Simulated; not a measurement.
# C2H3IO: rigid scan of one bond length from a Python script

The task is a rigid scan of one bond length, for C2H3IO.

Program: an electronic-structure code through its Python package. Level of theory: PBE0/def2-SVP. These are calculated values, not measurements.

### Step 1. Starting point

Bond lengths: I1–C2 2.044 Å, C2–C3 1.473 Å, C2–O4 1.468 Å, C3–O4 1.402 Å, C2–H5 1.094 Å, C3–H6 1.087 Å, C3–H7 1.130 Å. Angles: I1–C2–C3 116.8°, I1–C2–O4 117.0°, I1–C2–H5 117.9°, C3–C2–O4 56.9°, C3–C2–H5 118.7°, O4–C2–H5 115.2°, C2–C3–O4 61.3°, C2–C3–H6 122.2°, C2–C3–H7 119.9°, O4–C3–H6 119.9°, O4–C3–H7 113.9°, H6–C3–H7 111.0°, C2–O4–C3 61.7°.

The script holds or builds the structure itself.

### Step 2. The code

Contents of c2h3io.py:

```python
import dft as az
import matplotlib.pyplot as plt
import numpy as np

GEOMETRY = """
I    -2.34950   -0.15550    0.15570
C    -0.44400    0.07060   -0.54720
C     0.64330   -0.00800    0.44330
O     0.45140   -1.08670   -0.43120
H    -0.29820    0.68560   -1.44070
H     0.45180   -0.13140    1.50610
H     1.60640    0.55730    0.26830
"""


def main() -> None:
    mol = az.Crystal.molecule()
    for line in GEOMETRY.strip().splitlines():
        symbol, *xyz = line.split()
        mol = mol.atom(symbol, [float(v) for v in xyz])

    symbols = [site.symbol for site in mol.cartesian_sites]
    start = np.array([site.position_ang for site in mol.cartesian_sites])
    axis = (start[5] - start[2]) / np.linalg.norm(start[5] - start[2])
    moving = [5]
    lengths, energies = [0.957, 1.0, 1.043, 1.087, 1.13, 1.174, 1.217, 1.283], []
    for length in lengths:
        xyz = start.copy()
        xyz[moving] += (length - np.linalg.norm(start[5] - start[2])) * axis
        point = az.Crystal.molecule()
        for symbol, place in zip(symbols, xyz):
            point = point.atom(symbol, place.tolist())
        base = point.calculation()
        base = base.basis(gaussian="def2-SVP")
        base = base.functional("pbe0")
        data = base.run().report
        energies.append(data["free_energy_ev"])
        print(f"r = {length:6.3f} A  E = {energies[-1]:.5f} eV  <S^2> = {abs(data['mean_field']['state']['spin_squared']):.3f}")

    fit = np.polynomial.Polynomial.fit(lengths, np.array(energies) - min(energies), 4).convert()
    roots = [r.real for r in fit.deriv().roots() if abs(r.imag) < 1e-9 and fit.deriv(2)(r.real) > 0]
    r_e = min(roots, key=lambda r: abs(r - lengths[int(np.argmin(energies))]))
    print(f"minimum of the fit at {r_e:.4f} A, force constant {fit.deriv(2)(r_e):.2f} eV/A^2")
    plt.figure(figsize=(4.5, 3))
    plt.plot(lengths, np.array(energies) - min(energies), "o-")
    plt.xlabel("bond length (A)")
    plt.ylabel("E - E(min) (eV)")
    plt.tight_layout()
    plt.savefig("scan.png", dpi=100)


if __name__ == "__main__":
    main()
```

### Step 3. The input behind the calls

The engine receives this input (first run):

```yaml
crystal:
  periodic: [false, false, false]
  atoms:
    - { symbol: I, position_ang: [-2.3495, -0.1555, 0.1557] }
    - { symbol: C, position_ang: [-0.444, 0.0706, -0.5472] }
    - { symbol: C, position_ang: [0.6433, -0.008, 0.4433] }
    - { symbol: O, position_ang: [0.4514, -1.0867, -0.4312] }
    - { symbol: H, position_ang: [-0.2982, 0.6856, -1.4407] }
    - { symbol: H, position_ang: [0.4746935401232126, -0.11664771357073402, 1.37904384102898] }
    - { symbol: H, position_ang: [1.6064, 0.5573, 0.2683] }
basis:
  gaussian:
    orbitals: def2-SVP
hamiltonian:
  xc: pbe0
```

### Step 4. Launch

Started as:

```bash
$ python c2h3io.py
```

The program printed:

```text
r =  0.957 A  E = -12261.08628 eV  <S^2> = 0.000
r =  1.000 A  E = -12261.33988 eV  <S^2> = 0.000
r =  1.043 A  E = -12261.48347 eV  <S^2> = 0.000
r =  1.087 A  E = -12261.54084 eV  <S^2> = 0.000
r =  1.130 A  E = -12261.52841 eV  <S^2> = 0.000
r =  1.174 A  E = -12261.46135 eV  <S^2> = 0.000
r =  1.217 A  E = -12261.35490 eV  <S^2> = 0.000
r =  1.283 A  E = -12261.13434 eV  <S^2> = 0.000
minimum of the fit at 1.0991 A, force constant 34.03 eV/A^2
```

Run time: 23 s. Hardware: 1 thread of Arm Neoverse V1, shared host; peak memory 0.27 GiB.

### Step 5. Inputs of later runs

The engine's inputs for some of the other runs:

Run 5, against run 1:

```diff
@@ -9 +9 @@
-    - { symbol: H, position_ang: [0.4746935401232126, -0.11664771357073402, 1.37904384102898] }
+    - { symbol: H, position_ang: [0.4442140024443367, -0.13628831382960233, 1.5482012960948248] }
```

Run 6, against run 1:

```diff
@@ -9 +9 @@
-    - { symbol: H, position_ang: [0.4746935401232126, -0.11664771357073402, 1.37904384102898] }
+    - { symbol: H, position_ang: [0.43646198130057634, -0.14128361100526826, 1.5912240014294905] }
```

Run 8, against run 1:

```diff
@@ -9 +9 @@
-    - { symbol: H, position_ang: [0.4746935401232126, -0.11664771357073402, 1.37904384102898] }
+    - { symbol: H, position_ang: [0.4172581107398973, -0.15365832446316796, 1.697802976008549] }
```

### Step 6. What each run gave

One row for each of the 8 runs:

```csv
run,distance (Å),energy from run 4 (eV),SCF cycles,CPU time (s)
1,0.96,0.4546,17,2.7
2,1.00,0.2010,17,2.7
3,1.04,0.0574,17,2.7
4,1.09,0.0000,17,2.7
5,1.13,0.0124,17,2.7
6,1.17,0.0795,17,2.7
7,1.22,0.1859,17,2.7
8,1.28,0.4065,17,2.7
```

### Step 7. Summary of results

```
                        quantity     value
bond length at the fit's minimum  1.0991 Å
                   runs compared         8
                 range of energy  0.455 eV
      lowest point, distance (Å)      1.09
```

The curve has its lowest point inside the range, at 1.09. The ends stand 0.455 and 0.406 eV above it. Notes:
- The rest of the molecule is held rigid at a force-field or estimated start geometry, and the basis set is modest; single-reference methods fail as a bond breaks.
- def2 sets replace the cores of elements past krypton by effective core potentials.
- The orbitals are restricted, so S² is zero by construction.
